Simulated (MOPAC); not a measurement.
# GaBr (SMILES [Ga][Br]): PM6-D3H4

What is the adiabatic ionisation energy of GaBr at PM6-D3H4? 

Program for the calculation: MOPAC 23.2.5.

2 further runs of the same task are left out: 2 set aside as unsound or not needed.

### Step 1. The structure to begin with

GaBr has 2 atoms, charge 0, and is taken as a singlet. As SMILES, `[Ga][Br]`. All atoms were displaced at random from a relaxed shape. The run starts from this shape.

Bond lengths: Ga1–Br2 2.442 Å.

### Step 2. A structure relaxation at PM6-D3H4

Input file mol.mop:

```
PM6-D3H4 DISP CYCLES=300 MULLIK PRECISE EF GNORM=0.05 THREADS=1 AUX(PRECISION=6)
BrGa charge 0
[Ga][Br]
Ga     0.002524 +1     0.005031 +1    -0.019685 +1
Br    -0.002129 +1    -0.004370 +1     2.421990 +1
```

Command:

```console
$ mopac mol.mop
```

mol.out:

```text
MOPAC v23.2.5
PM6-D3H4 CALCULATION RESULTS
[...]
 *  GNORM      - EXIT WHEN GRADIENT NORM DROPS BELOW 0.050
[...]
           Empirical Formula: Ga Br  =     2 atoms
      MOLECULAR POINT GROUP   :   C*v
[...]
 CYCLE:     1 TIME:   0.008 TIME LEFT:  2.00D  GRAD.:    28.333 HEAT: -5.698681
[...]
 CYCLE:     4 TIME:   0.000 TIME LEFT:  2.00D  GRAD.:     0.009 HEAT: -6.614891
[...]
     SCF FIELD WAS ACHIEVED
[...]
                              SUM =         -6.61489 KCAL/MOL = FINAL HEAT OF FORMATION
          TOTAL ENERGY            =       -288.42994 EV
          ELECTRONIC ENERGY       =       -397.14649 EV
          CORE-CORE REPULSION     =        108.71654 EV
          COSMO AREA              =         90.89 SQUARE ANGSTROMS
          COSMO VOLUME            =         75.44 CUBIC ANGSTROMS
          GRADIENT NORM           =          0.00924          =       0.00653 PER ATOM
          IONIZATION POTENTIAL    =         10.141027 EV
          HOMO LUMO ENERGIES (EV) =        -10.141 -0.639
          NO. OF FILLED LEVELS    =          5
          MOLECULAR WEIGHT        =        149.6390         POINT GROUP:  C*v
[...]
                             CARTESIAN COORDINATES
   1   Ga        0.002496428     0.004935356     0.023993002
   2   Br       -0.002101428    -0.004274356     2.378311998
           Empirical Formula: Ga Br  =     2 atoms
      MOLECULAR POINT GROUP   :   C*v
[...]
              NET ATOMIC CHARGES AND DIPOLE CONTRIBUTIONS
  ATOM NO.   TYPE          CHARGE      No. of ELECS.   s-Pop       p-Pop       d-Pop
    1         Ga           0.351253        2.6487     1.95281     0.69594
    2         Br          -0.351253        7.3513     1.98207     5.36654     0.00264
 DIPOLE           X         Y         Z       TOTAL
 POINT-CHG.     0.008     0.016    -3.972     3.972
 HYBRID        -0.003    -0.007     1.730     1.730
 SUM            0.004     0.009    -2.242     2.242
[...]
 * JOB ENDED NORMALLY *
[...]
```

Run time: 0.06 s. Hardware: 1 thread of Arm Neoverse N1, shared host.

The path in brief:

```tsv
step	energy from the first frame kept (eV)	largest force (eV/Å)
0	0.0000	0.8688
1	-0.0388	0.1483
2	-0.0397	0.0208
3	-0.0397	0.0003
```

After the run. Bond lengths: Ga1–Br2 2.354 Å.

### Step 3. The doublet cation: a structure relaxation at PM6-D3H4

Input file calc.mop:

```
CHARGE=1 DOUBLET CYCLES=300 DISP UHF GNORM=0.05 PM6-D3H4 AUX(PRECISION=9) THREADS=1
job BrGa

Ga     0.002496 1     0.004935 1     0.023993 1
Br    -0.002101 1    -0.004274 1     2.378312 1
```

Command:

```console
$ mopac calc.mop
```

calc.out:

```text
MOPAC v23.2.5
PM6-D3H4 CALCULATION RESULTS
[...]
 *  GNORM      - EXIT WHEN GRADIENT NORM DROPS BELOW 0.050
[...]
           Empirical Formula: Ga Br  =     2 atoms
      MOLECULAR POINT GROUP   :   C*v
[...]
 CYCLE:     1 TIME:   0.008 TIME LEFT:  2.00D  GRAD.:    50.906 HEAT:  223.7529
[...]
 CYCLE:     8 TIME:   0.008 TIME LEFT:  2.00D  GRAD.:     0.014 HEAT:  219.3390
[...]
     SCF FIELD WAS ACHIEVED
[...]
                              SUM =        219.33898 KCAL/MOL = FINAL HEAT OF FORMATION
          TOTAL ENERGY            =       -278.63165 EV
          ELECTRONIC ENERGY       =       -395.59549 EV
          CORE-CORE REPULSION     =        116.96384 EV
          COSMO AREA              =         88.19 SQUARE ANGSTROMS
          COSMO VOLUME            =         72.97 CUBIC ANGSTROMS
          GRADIENT NORM           =          0.01354          =       0.00958 PER ATOM
          IONIZATION POTENTIAL    =         16.974960 EV
          ALPHA SOMO LUMO (EV)    =        -16.975 -6.762
          BETA  SOMO LUMO (EV)    =        -17.172 -9.393
          NO. OF ALPHA ELECTRONS  =          5
          NO. OF BETA  ELECTRONS  =          4
          MOLECULAR WEIGHT        =        149.6390         POINT GROUP:  C*v
[...]
                             CARTESIAN COORDINATES
   1   Ga        0.002452236     0.004765073     0.123913325
   2   Br       -0.002057236    -0.004104073     2.278391676
           Empirical Formula: Ga Br  =     2 atoms
      MOLECULAR POINT GROUP   :   C*v
[...]
              NET ATOMIC CHARGES AND DIPOLE CONTRIBUTIONS
  ATOM NO.   TYPE          CHARGE      No. of ELECS.   s-Pop       p-Pop       d-Pop
    1         Ga           0.772202        2.2278     1.57741     0.65039
    2         Br           0.227798        6.7722     1.95010     4.81796     0.00414
 DIPOLE           X         Y         Z       TOTAL
 POINT-CHG.     0.007     0.013    -3.168     3.169
 HYBRID        -0.000    -0.001     0.151     0.151
 SUM            0.006     0.012    -3.017     3.017
[...]
                    (S**2)  =    0.762196
[...]
 * JOB ENDED NORMALLY *
[...]
```

Run time: 0.06 s. Hardware: 1 thread of Arm Neoverse N1, shared host.

Steps, from the record of the run:

```tsv
step	energy from the first frame kept (eV)	largest force (eV/Å)
0	0.0000	1.5609
1	-0.1393	1.3291
2	-0.1776	0.5561
3	-0.1909	0.1160
4	-0.1914	0.0165
5	-0.1914	0.0023
6	-0.1914	0.0023
7	-0.1914	0.0004
```

After the run. Bond lengths: Ga1–Br2 2.155 Å.

### Step 4. What came out

At PM6-D3H4:

| quantity | value |
| --- | --- |
| run 1, PM6-D3H4: total energy at the end | -10.59960 Eh |
| run 1, PM6-D3H4: dipole moment | 2.24 D |
| run 1, PM6-D3H4: HOMO energy | -10.14 eV |
| run 1, PM6-D3H4: LUMO energy | -0.64 eV |
| run 1, PM6-D3H4: HOMO–LUMO gap | 9.50 eV |
| run 1, PM6-D3H4: bond length | 2.354 Å |
| run 1, PM6-D3H4: dispersion energy | 0.00 kJ/mol |
| run 1, PM6-D3H4: heat of formation | -6.6 kcal/mol |
| doublet cation: total energy at the end | -10.23952 Eh |
| doublet cation: HOMO energy (over α and β) | -16.98 eV |
| doublet cation: LUMO energy (over α and β) | -9.39 eV |
| doublet cation: bond length | 2.155 Å |
| doublet cation: dispersion energy | 0.00 kJ/mol |
| doublet cation: heat of formation | 219.3 kcal/mol |
| doublet cation: ⟨S²⟩ | 0.762 |
| adiabatic ionisation energy (to the doublet cation, no zero-point term) | 9.798 eV |

In words: The adiabatic ionisation energy (to the doublet cation, no zero-point term) is 9.80 eV (945 kJ/mol). The optimisation (run 1, PM6-D3H4) took 3 steps and changed the energy by -0.040 eV. The optimisation (doublet cation) took 7 steps and changed the energy by -0.191 eV.
